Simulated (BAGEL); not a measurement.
# singlet CH6BNP+: levels of theory compared

We compute a comparison of 5 runs (HF/6-31G*, B3LYP/6-31G*, B3LYP/cc-pVDZ, PBE0/cc-pVDZ, RI-MP2/cc-pVDZ) of singlet CH6BNP+. 

The results are computed with BAGEL 1.2.2.

## (1) The system as given

CH6BNP+ has 10 atoms, charge +1, and is taken as a singlet. As SMILES of the parent species, `C[N]BP`. The coordinates come from a GFN2-xTB relaxation. This is one conformer, not always the lowest. That shape belongs to the parent species and isn't relaxed for this state.

Bond lengths: C1–N2 1.393 Å, N2–B3 1.295 Å, B3–P4 2.021 Å, C1–H5 1.096 Å, C1–H6 1.095 Å, C1–H7 1.099 Å, B3–H8 1.166 Å, P4–H9 1.394 Å, P4–H10 1.393 Å. Some angles: C1–N2–B3 157.6°, N2–B3–P4 117.0°, N2–C1–H5 109.3°, N2–C1–H6 110.7°, N2–C1–H7 111.9°, N2–B3–H8 130.7°, P4–B3–H8 112.3°, B3–P4–H9 94.5°, B3–P4–H10 97.7°, H5–C1–H6 108.7°.

## (2) A single-point energy at HF/6-31G(d) (density fitting with qzvpp-jkfit, spherical functions) (run 1)

input.json

```json
{ "bagel": [

{
  "title": "molecule",
  "basis": "6-31gs.json",
  "df_basis": "qzvpp-jkfit",
  "angstrom": "true",
  "geometry": [
    { "atom": "C", "xyz": [      -1.036050,       1.247090,       0.335770 ] },
    { "atom": "N", "xyz": [       0.152630,       0.792080,      -0.231510 ] },
    { "atom": "B", "xyz": [       0.998600,      -0.060660,      -0.715900 ] },
    { "atom": "P", "xyz": [       0.552840,      -2.020400,      -0.501980 ] },
    { "atom": "H", "xyz": [      -1.394300,       2.118980,      -0.223090 ] },
    { "atom": "H", "xyz": [      -0.879140,       1.539200,       1.379380 ] },
    { "atom": "H", "xyz": [      -1.827400,       0.485090,       0.296060 ] },
    { "atom": "H", "xyz": [       2.027010,       0.103660,      -1.240610 ] },
    { "atom": "H", "xyz": [       1.670630,      -2.301790,       0.281860 ] },
    { "atom": "H", "xyz": [      -0.264830,      -1.903250,       0.620020 ] }
  ]
},

{ "title": "hf", "charge": 1 },

{ "title": "print", "file": "orbitals.molden", "orbitals": "true" }

]}
```

The basis set 6-31G* is read from a file made from the Basis Set Exchange's data (not shown).

On the command line:

```console
$ BAGEL_NUM_THREADS=1 BAGEL input.json > input.out
```

The program printed:

```text
* using 1 threads per process

  ===============================================================
  ===============================================================

  *** Geometry ***

  { "atom" : "C", "xyz" : [     -1.957851,      2.356659,      0.634513 ] },
  { "atom" : "N", "xyz" : [      0.288429,      1.496814,     -0.437490 ] },
  { "atom" : "B", "xyz" : [      1.887081,     -0.114631,     -1.352855 ] },
[... 6 lines of this table left out ...]
  { "atom" : "H", "xyz" : [     -0.500456,     -3.596621,      1.171668 ] },

  Number of auxiliary basis functions:      463

  Since a DF basis is specified, we compute 2- and 3-index integrals:
    o Being stored without compression. Storage requirement is 0.019 GB

  Number of basis functions:       72
  Number of electrons      :       39

    * METHOD: MOLECULE                             0.35

  *** RHF ***

  === Nuclear Repulsion ===
   138.4665429488

      * DIIS with orbital gradients will be used.

  === RHF iteration (6-31gs.json) ===
      0       -460.63416741          0.02202455           0.07
      1       -460.66323526          0.02431217           0.07
      2       -460.84412437          0.00270767           0.07
[... 19 lines of this table left out ...]
     22       -460.85417322          0.00000001           0.07
    * SCF iteration converged.

    * Permanent dipole moment:
           (    0.214124,    -0.408875,    -0.277496) a.u.

    * METHOD: HF                                   1.82

    * METHOD: PRINT                                0.02

  ===============================================================
```

Run time: 2.4 s. Hardware: 1 thread of Arm Neoverse N1, shared host; peak memory 0.099 GiB.

## (3) A single-point energy at B3LYP/6-31G(d) (density fitting with qzvpp-jkfit, spherical functions) (run 2)

job.json

```json
{ "bagel": [

{
  "title": "molecule",
  "basis": "6-31gs.json",
  "df_basis": "qzvpp-jkfit",
  "angstrom": "true",
  "geometry": [
    { "atom": "C", "xyz": [   -1.036050,    1.247090,    0.335770 ] },
    { "atom": "N", "xyz": [    0.152630,    0.792080,   -0.231510 ] },
    { "atom": "B", "xyz": [    0.998600,   -0.060660,   -0.715900 ] },
    { "atom": "P", "xyz": [    0.552840,   -2.020400,   -0.501980 ] },
    { "atom": "H", "xyz": [   -1.394300,    2.118980,   -0.223090 ] },
    { "atom": "H", "xyz": [   -0.879140,    1.539200,    1.379380 ] },
    { "atom": "H", "xyz": [   -1.827400,    0.485090,    0.296060 ] },
    { "atom": "H", "xyz": [    2.027010,    0.103660,   -1.240610 ] },
    { "atom": "H", "xyz": [    1.670630,   -2.301790,    0.281860 ] },
    { "atom": "H", "xyz": [   -0.264830,   -1.903250,    0.620020 ] }
  ]
},
{
  "title": "ks",
  "xc_func": "b3lyp",
  "charge": 1
},
{
  "title": "print",
  "file": "orbitals.molden",
  "orbitals": "true"
}

]}
```

The basis set 6-31G* is read from a file made from the Basis Set Exchange's data (not shown).

On the command line:

```console
$ BAGEL_NUM_THREADS=1 BAGEL job.json > job.out
```

The program printed:

```text
* using 1 threads per process

  ===============================================================
  ===============================================================

  *** Geometry ***

  { "atom" : "C", "xyz" : [     -1.957851,      2.356659,      0.634513 ] },
  { "atom" : "N", "xyz" : [      0.288429,      1.496814,     -0.437490 ] },
  { "atom" : "B", "xyz" : [      1.887081,     -0.114631,     -1.352855 ] },
[... 6 lines of this table left out ...]
  { "atom" : "H", "xyz" : [     -0.500456,     -3.596621,      1.171668 ] },

  Number of auxiliary basis functions:      463

  Since a DF basis is specified, we compute 2- and 3-index integrals:
    o Being stored without compression. Storage requirement is 0.019 GB

  Number of basis functions:       72
  Number of electrons      :       39

    * METHOD: MOLECULE                             0.35

  *** Kohn-Sham DFT ***

    * Removing 18097 points whose weight is below 1.00e-10
    * Grid points: 130963

  === Nuclear Repulsion ===
   138.4665429488

       - DIIS with orbital gradients will be used.

  === KS iteration (b3lyp / 6-31gs.json) ===
      0       -435.96642927          0.12796336           0.53
      1       -424.86958523          0.16673336           0.50
      2       -438.59175721          0.14938004           0.50
[... 20 lines of this table left out ...]
     23       -462.32483398          0.00000000           0.50
    * SCF iteration converged.

    * Permanent dipole moment:
           (    0.246760,    -0.117898,    -0.305645) a.u.

    * METHOD: KS                                  12.99

    * METHOD: PRINT                                0.02

  ===============================================================
```

It took 14 s on 1 thread of Arm Neoverse N1, shared host; peak memory 0.44 GiB.

## (4) The energy at B3LYP/cc-pVDZ (density fitting with qzvpp-jkfit) (run 3)

job.json

```json
{ "bagel" : [

{
  "title" : "molecule",
  "basis" : "cc-pvdz.json",
  "df_basis" : "qzvpp-jkfit",
  "angstrom" : true,
  "geometry" : [
    { "atom" : "C", "xyz" : [   -1.036050,    1.247090,    0.335770 ] },
    { "atom" : "N", "xyz" : [    0.152630,    0.792080,   -0.231510 ] },
    { "atom" : "B", "xyz" : [    0.998600,   -0.060660,   -0.715900 ] },
    { "atom" : "P", "xyz" : [    0.552840,   -2.020400,   -0.501980 ] },
    { "atom" : "H", "xyz" : [   -1.394300,    2.118980,   -0.223090 ] },
    { "atom" : "H", "xyz" : [   -0.879140,    1.539200,    1.379380 ] },
    { "atom" : "H", "xyz" : [   -1.827400,    0.485090,    0.296060 ] },
    { "atom" : "H", "xyz" : [    2.027010,    0.103660,   -1.240610 ] },
    { "atom" : "H", "xyz" : [    1.670630,   -2.301790,    0.281860 ] },
    { "atom" : "H", "xyz" : [   -0.264830,   -1.903250,    0.620020 ] }
  ]
},
{
  "title" : "ks",
  "xc_func" : "b3lyp",
  "charge" : 1
},
{
  "title" : "print",
  "file" : "orbitals.molden",
  "orbitals" : true
}

]}
```

The basis set cc-pVDZ is read from a file made from the Basis Set Exchange's data (not shown).

On the command line:

```console
$ BAGEL_NUM_THREADS=1 BAGEL job.json > job.out
```

The program printed:

```text
* using 1 threads per process

  ===============================================================
  ===============================================================

  *** Geometry ***

  { "atom" : "C", "xyz" : [     -1.957851,      2.356659,      0.634513 ] },
  { "atom" : "N", "xyz" : [      0.288429,      1.496814,     -0.437490 ] },
  { "atom" : "B", "xyz" : [      1.887081,     -0.114631,     -1.352855 ] },
[... 6 lines of this table left out ...]
  { "atom" : "H", "xyz" : [     -0.500456,     -3.596621,      1.171668 ] },

  Number of auxiliary basis functions:      463

  Since a DF basis is specified, we compute 2- and 3-index integrals:
    o Being stored without compression. Storage requirement is 0.030 GB

  Number of basis functions:       90
  Number of electrons      :       39

    * METHOD: MOLECULE                             0.39

  *** Kohn-Sham DFT ***

    * Removing 18097 points whose weight is below 1.00e-10
    * Grid points: 130963

  === Nuclear Repulsion ===
   138.4665429488

       - DIIS with orbital gradients will be used.

  === KS iteration (b3lyp / cc-pvdz.json) ===
      0       -436.12575561          0.08136531           0.66
      1       -416.66085173          0.15315005           0.64
      2       -437.74757586          0.10774365           0.63
[... 20 lines of this table left out ...]
     23       -462.35162505          0.00000001           0.63
    * SCF iteration converged.

    * Permanent dipole moment:
           (    0.253518,    -0.124866,    -0.285167) a.u.

    * METHOD: KS                                  16.56

    * METHOD: PRINT                                0.04

  ===============================================================
```

Run time: 17 s. Hardware: 1 thread of Arm Neoverse N1, shared host; peak memory 0.52 GiB.

Run 4 isn't shown in full; the table further down has it.

## (5) A single-point energy at RI-MP2/cc-pVDZ (density fitting with qzvpp-jkfit) (run 5)

mp2.json

```json
{ "bagel": [

{
  "title": "molecule",
  "basis": "cc-pvdz.json",
  "df_basis": "qzvpp-jkfit",
  "angstrom": true,
  "geometry": [
    { "atom": "C", "xyz": [      -1.036050,       1.247090,       0.335770 ] },
    { "atom": "N", "xyz": [       0.152630,       0.792080,      -0.231510 ] },
    { "atom": "B", "xyz": [       0.998600,      -0.060660,      -0.715900 ] },
    { "atom": "P", "xyz": [       0.552840,      -2.020400,      -0.501980 ] },
    { "atom": "H", "xyz": [      -1.394300,       2.118980,      -0.223090 ] },
    { "atom": "H", "xyz": [      -0.879140,       1.539200,       1.379380 ] },
    { "atom": "H", "xyz": [      -1.827400,       0.485090,       0.296060 ] },
    { "atom": "H", "xyz": [       2.027010,       0.103660,      -1.240610 ] },
    { "atom": "H", "xyz": [       1.670630,      -2.301790,       0.281860 ] },
    { "atom": "H", "xyz": [      -0.264830,      -1.903250,       0.620020 ] }
  ]
},

{
  "title": "hf",
  "charge": 1
},

{
  "title": "mp2",
  "charge": 1,
  "ncore": 8
}

]}
```

The basis set cc-pVDZ is read from a file made from the Basis Set Exchange's data (not shown).

On the command line:

```console
$ BAGEL_NUM_THREADS=1 BAGEL mp2.json > mp2.out
```

The program printed:

```text
* using 1 threads per process

  ===============================================================
  ===============================================================

  *** Geometry ***

  { "atom" : "C", "xyz" : [     -1.957851,      2.356659,      0.634513 ] },
  { "atom" : "N", "xyz" : [      0.288429,      1.496814,     -0.437490 ] },
  { "atom" : "B", "xyz" : [      1.887081,     -0.114631,     -1.352855 ] },
[... 6 lines of this table left out ...]
  { "atom" : "H", "xyz" : [     -0.500456,     -3.596621,      1.171668 ] },

[... 23 lines left out ...]
    * SCF iteration converged.
[... 1 line left out ...]
    * Permanent dipole moment:
[... 2 lines left out ...]
    * METHOD: HF                                   2.29

  *** RHF ***

  === Nuclear Repulsion ===
   138.4665429488

      * DIIS with orbital gradients will be used.

  === RHF iteration (cc-pvdz.json) ===
      0       -460.88740480          0.00000001           0.09
    * SCF iteration converged.

    * Permanent dipole moment:
           (    0.208973,    -0.419062,    -0.284678) a.u.

  === DF-MP2 calculation ===

    * freezing 8 orbitals
    * 3-index integral transformation done
    * assembly done

      MP2 correlation energy:   -0.5128937862      0.06

      MP2 total energy:       -461.4002985843

    * METHOD: MP2                                  0.26

  ===============================================================
```

Run time: 3.3 s. Hardware: 1 thread of Arm Neoverse N1, shared host; peak memory 0.12 GiB.

## (6) All runs side by side

| run | level | frozen core orbitals | energy (Eh) | HOMO energy (eV) | LUMO energy (eV) | HOMO–LUMO gap (eV) | wall time |
| --- | --- | --- | --- | --- | --- | --- | --- |
| 1 | HF/6-31G* (density fitting with qzvpp-jkfit, spherical functions) | – | -460.854173 | -16.02 | -6.89 | 9.14 | 2.4 s |
| 2 | B3LYP/6-31G* (density fitting with qzvpp-jkfit, spherical functions) | – | -462.324834 | -13.36 | -10.53 | 2.83 | 14 s |
| 3 | B3LYP/cc-pVDZ (density fitting with qzvpp-jkfit) | – | -462.351625 | -13.35 | -10.51 | 2.84 | 17 s |
| 4 | PBE0/cc-pVDZ (density fitting with qzvpp-jkfit) | – | -462.042657 | -13.57 | -10.38 | 3.19 | 16 s |
| 5 | RI-MP2/cc-pVDZ (density fitting with qzvpp-jkfit) | 8 | -461.400299 | – | – | – | 3.3 s |

## (7) What came out

| quantity | value |
| --- | --- |
| run 5: total energy | -461.40030 Eh |
| run 5: correlation energy (8 core orbitals frozen) | -512.9 mEh |

In words: Over runs 1, 2, 3, 4 the HOMO–LUMO gap runs from 2.83 eV (B3LYP/6-31G*) to 9.14 eV (HF/6-31G*). Exact exchange widens orbital gaps. Totals of different functionals can't be ranked against each other. All runs together took 53 s, the longest 17 s.
